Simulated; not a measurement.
A first try at a rigid scan of one bond length of CH₃FSSi, SMILES F[SiH2]C=S, using the DFT code, driven from Python.

`run_scan.py`:
```python
# -*- coding: utf-8 -*-
"""Potential curve of CH3FSSi along one bond."""

import dft as az
import numpy as np

BASIS_SET = "cc-pVDZ"
XC = "b3lyp"
ECUT = 500


def main():
    ch3fssi = (
        az.Crystal.molecule()
        .atom("F", (-1.7393, 0.8703, 0.0639))
        .atom("Si", (-0.1973, 0.7228, -0.0206))
        .atom("C", (0.1457, -1.1004, 0.0117))
        .atom("S", (1.835, -1.6128, -0.0378))
        .atom("H", (0.283, 1.3572, -1.2942))
        .atom("H", (0.3997, 1.4642, 1.1357))
        .atom("H", (-0.6655, -1.7693, 0.0957))
    )

    symbols = [site.symbol for site in ch3fssi.cartesian_sites]
    start = np.array([site.position_ang for site in ch3fssi.cartesian_sites])
    axis = (start[5] - start[1]) / np.linalg.norm(start[5] - start[1])
    moving = [5]
    lengths, energies = [1.27, 1.38, 1.5, 1.65, 1.87, 2.25, 2.7, 3.29], []
    for length in lengths:
        xyz = start.copy()
        xyz[moving] += (length - np.linalg.norm(start[5] - start[1])) * axis
        point = az.Crystal.molecule()
        for symbol, place in zip(symbols, xyz):
            point = point.atom(symbol, place.tolist())
        base = (
            point.calculation()
            .basis(gaussian=BASIS_SET)
            .functional(XC)
            .basis(ECUT)
            .spin("collinear")
        )
        summary = base.run(threads=1, pin="off").report
        energies.append(summary["free_energy_ev"])
        print(f"r = {length:6.3f} A  E = {energies[-1]:.5f} eV  <S^2> = {abs(summary['mean_field']['state']['spin_squared']):.3f}")

    print("energy above the lowest point (eV):", [round(e - min(energies), 3) for e in energies])


if __name__ == "__main__":
    main()
```

Running `python run_scan.py` prints:
```text
Traceback (most recent call last):
  File "run_scan.py", line 50, in <module>
    main()
    ~~~~^^
  File "run_scan.py", line 42, in main
    summary = base.run(threads=1, pin="off").report
              ~~~~~~~~^^^^^^^^^^^^^^^^^^^^^^
  ...
dft.RefusalError: invalid value for `basis.gaussian`: such a run doesn't read basis.ecutwfc; remove what it names
```
(Library frames cut from the traceback.)

What is wrong, and how is it mended?

The fault: a plane-wave cutoff beside a Gaussian basis. Mended:

```diff
--- before
+++ after
@@ -8,3 +8,2 @@
 XC = "b3lyp"
-ECUT = 500
 
@@ -38,3 +37,2 @@
             .functional(XC)
-            .basis(ECUT)
             .spin("collinear")
```

After the fix:

Output of `python run_scan.py`:
```text
r =  1.270 A  E = -22516.08809 eV  <S^2> = 0.000
r =  1.380 A  E = -22516.56113 eV  <S^2> = 0.000
r =  1.500 A  E = -22516.69092 eV  <S^2> = 0.000
r =  1.650 A  E = -22516.51468 eV  <S^2> = 0.000
r =  1.870 A  E = -22515.92772 eV  <S^2> = 0.000
r =  2.250 A  E = -22514.70698 eV  <S^2> = 0.000
r =  2.700 A  E = -22513.54579 eV  <S^2> = 0.396
r =  3.290 A  E = -22512.99707 eV  <S^2> = 0.896
energy above the lowest point (eV): [0.603, 0.13, 0.0, 0.176, 0.763, 1.984, 3.145, 3.694]
```

Total energies depend on the basis set; only differences at equal settings carry meaning. The rest of the molecule is held rigid at a force-field or estimated start geometry, and the basis set is modest; single-reference methods fail as a bond breaks. The expectation value of S² is noticeably off S(S+1) in at least one run, so that state is spin-contaminated. b3lyp holds the VWN-RPA fit, as in Gaussian; the form of ORCA and Turbomole is b3lyp5. Finished in 77 s on 1 thread of Arm Neoverse V2, with other jobs on the host, peak memory 0.29 GiB.
